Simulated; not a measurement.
# Cr3C: one candidate structure, part 4 of 4

Aim: relax Cr3C from this start, Na3As type (P6_3/mmc, No. 194), and see where it ends.

DFT PBE, scalar-relativistic, plane waves, PAW. Earlier steps stand in the parts before.

**5. A further run, with the input changed**


Input file input.yaml:

```yaml
crystal:
  lattice:
    - [7.27725886, 0.0, 0.0]
    - [-3.63862943, 6.30229104, 0.0]
    - [0.0, 0.0, 11.77160228]
  atoms:
    - { symbol: Cr, position: [0.0, 0.0, 0.25] }
    - { symbol: Cr, position: [0.0, 0.0, 0.75] }
    - { symbol: Cr, position: [0.3333333333, 0.6666666667, 0.5595302814] }
    - { symbol: Cr, position: [0.6666666667, 0.3333333333, 0.0595302814] }
    - { symbol: Cr, position: [0.3333333333, 0.6666666667, 0.9404697186] }
    - { symbol: Cr, position: [0.6666666667, 0.3333333333, 0.4404697186] }
    - { symbol: C, position: [0.3333333333, 0.6666666667, 0.25] }
    - { symbol: C, position: [0.6666666667, 0.3333333333, 0.75] }
basis:
  ecutwfc: 420
kpoints:
  mp_grid: { grid: [12, 12, 6] }
hamiltonian:
  xc: pbe
scf:
  occupations: { method: gaussian, width: 0.1 }
  max_iter: 50
output:
  forces: true
  eigenvalues: true
  stress: true
```

Launch:

```console
dft run input.yaml --threads 1 --pin off --max-ram 2560MiB --backend cpu --events-out ev --progress --plain --runs-dir out
```

The program printed:

```text
Warning: RAYON_NUM_THREADS=1 ignored (pool sized by the plan → 1); use --threads N
band count auto-derived: 65, from the close of a first SCF at 56 (N_el = 92.0; filled up to band 46; 56 by the electrons, moments and atoms)
Engine: dft, aarch64-unknown-linux-gnu
Pseudopotentials: kind: paw
Pseudopotential: Cr, paw, valence charge 14, recommended cutoff 420 eV (normal), Cr.paw
Pseudopotential: C, paw, valence charge 4, recommended cutoff 420 eV (normal), C.paw
Functional definition: PBE
  parameter kappa = 0.804
  parameter beta = 0.06672455060314922
  exchange = pbe_x(kappa = kappa, mu = beta*pi^2/3)
  correlation = pbe_c(beta = beta)
Crystal: 8 atoms, lattice volume = 539.886 Å³
Basis set: ecut = 420 eV, 10527 PW (Γ), exchange–correlation on 100×100×160 points (8 copies of the dense FFT grid, shifted against one another)
Bands: 56, of which v1, the nominal top of the filled ones, is band 46 counted from 1 (45 counted from 0)
Symmetry: 24 space group operations
Space group: P63/mmc (ITA 194), of the structure as read, at distance tolerance 8.1e-5 Å
k-points: 76 of 864
Non-local potential: Cr, projectors of the file, l = 0: 3, l = 1: 2, l = 2: 3, l = 3: 1
Non-local potential: C, projectors of the file, l = 0: 2, l = 1: 2, l = 2: 1
PAW form: soft (Blöchl's): semilocal exchange-correlation on the pseudo side does not see the compensation charge
PAW one-centre angular grid: Cr, 590 points (default); XC on 64 Gauss nodes
PAW one-centre angular grid: C, 110 points (default); XC on 64 Gauss nodes
Initial density: superposition of atomic densities (neutral atoms: chi_scale 0, normalization atom), corrected by the library's trained network
Initial wavefunctions: pseudopotential atomic-orbital guess
Functional: x = pbe(κ = 0.804, μ = 0.2195149727645171), c = pbe(β = 0.06672455060314922)
SCF iter   1: F=—  HF=-20707.669490 eV  |F-HF|=—  |Δ(HF+E_count)|=         —  Δρ=4.91e-2  dr2=2.57e1  ethr=1.77e-3  ⟨swp⟩=4.4  Hψ=13851  notcnv=0
preconditioner: auto → LDOS  [metal: Δε(μ)=0.000 eV  Ē_g=1.214 eV  σ=0.100 eV  W_gap=0.00  n_scr=84 (ndim 8)  ℏωp=10.6 eV  f_vac=0.072  D(μ)=140.47/eV (n_scr^D=2898)  β→1.0]
SCF iter   2: F=—  HF=-20708.468803 eV  |F-HF|=—  |Δ(HF+E_count)|=   7.99e-1  Δρ=6.81e-2  dr2=1.64e1  ethr=1.77e-3  ⟨swp⟩=3.9  Hψ=10197  notcnv=0
SCF iter   3: F=—  HF=-20707.537718 eV  |F-HF|=—  |Δ(HF+E_count)|=   9.31e-1  Δρ=4.53e-2  dr2=8.33e0  ethr=1.77e-3  ⟨swp⟩=1.4  Hψ=4371  notcnv=0
SCF iter   4: F=—  HF=-20707.541696 eV  |F-HF|=—  |Δ(HF+E_count)|=   3.98e-3  Δρ=3.65e-2  dr2=3.46e0  ethr=1.77e-3  ⟨swp⟩=2.1  Hψ=11134  notcnv=3
SCF iter   5: F=—  HF=-20707.200684 eV  |F-HF|=—  |Δ(HF+E_count)|=   3.41e-1  Δρ=2.41e-2  dr2=3.95e0  ethr=1.77e-3  ⟨swp⟩=1.9  Hψ=5191  notcnv=0
SCF iter   6: F=—  HF=-20707.172576 eV  |F-HF|=—  |Δ(HF+E_count)|=   2.81e-2  Δρ=9.84e-3  dr2=6.49e-1  ethr=1.77e-3  ⟨swp⟩=1.6  Hψ=6318  notcnv=1
SCF iter   7: F=—  HF=-20707.200340 eV  |F-HF|=—  |Δ(HF+E_count)|=   2.78e-2  Δρ=1.89e-2  dr2=3.20e0  ethr=7.05e-4  ⟨swp⟩=1.8  Hψ=5896  notcnv=1  recentre
SCF iter   8: F=—  HF=-20707.209505 eV  |F-HF|=—  |Δ(HF+E_count)|=   9.16e-3  Δρ=1.48e-2  dr2=1.28e0  ethr=7.05e-4  ⟨swp⟩=1.0  Hψ=4386  notcnv=0
SCF iter   9: F=—  HF=-20707.204309 eV  |F-HF|=—  |Δ(HF+E_count)|=   5.20e-3  Δρ=1.91e-2  dr2=3.17e0  ethr=7.05e-4  ⟨swp⟩=1.0  Hψ=4256  notcnv=0  recentre
```

It took 1.7 min on 1 thread of Arm Neoverse V1, shared host.

**6. Why it ended so**

The clock ran out. What it printed up to there is unfinished.

The structure is inflated by the factor 1.89 between bohr and ångström. The shortest distance in the input is 3.64 Å, between atoms 6 (Cr) and 8 (C).

Fix: divide the lengths by 1.8897.

**7. Results**

This closing draws on all 4 parts. Changes of volume or cell count from the first structure of part 1.

Formation energies count from the elements, computed with the same settings in runs not shown here.

| quantity | value |
| --- | --- |
| cell | a = 3.851 Å, b = 3.851 Å, c = 6.229 Å, α = 90.00°, β = 90.00°, γ = 120.00° |
| space group | P6_3/mmc (No. 194) |
| volume | 10.00 Å³/atom |
| gap on the mesh | none (metal) |
| formation energy from the elements | +0.484 eV/atom |

The space group stayed P6_3/mmc, and from the first guess the volume went from 10.30 to 10.00 Å³/atom. The formation energy of +0.48 eV/atom is positive, so the elements lie lower than this structure; another structure of the compound can lie lower. A spin-polarised run here lost its starting moments, which speaks against magnetism, though one start doesn't rule it out.
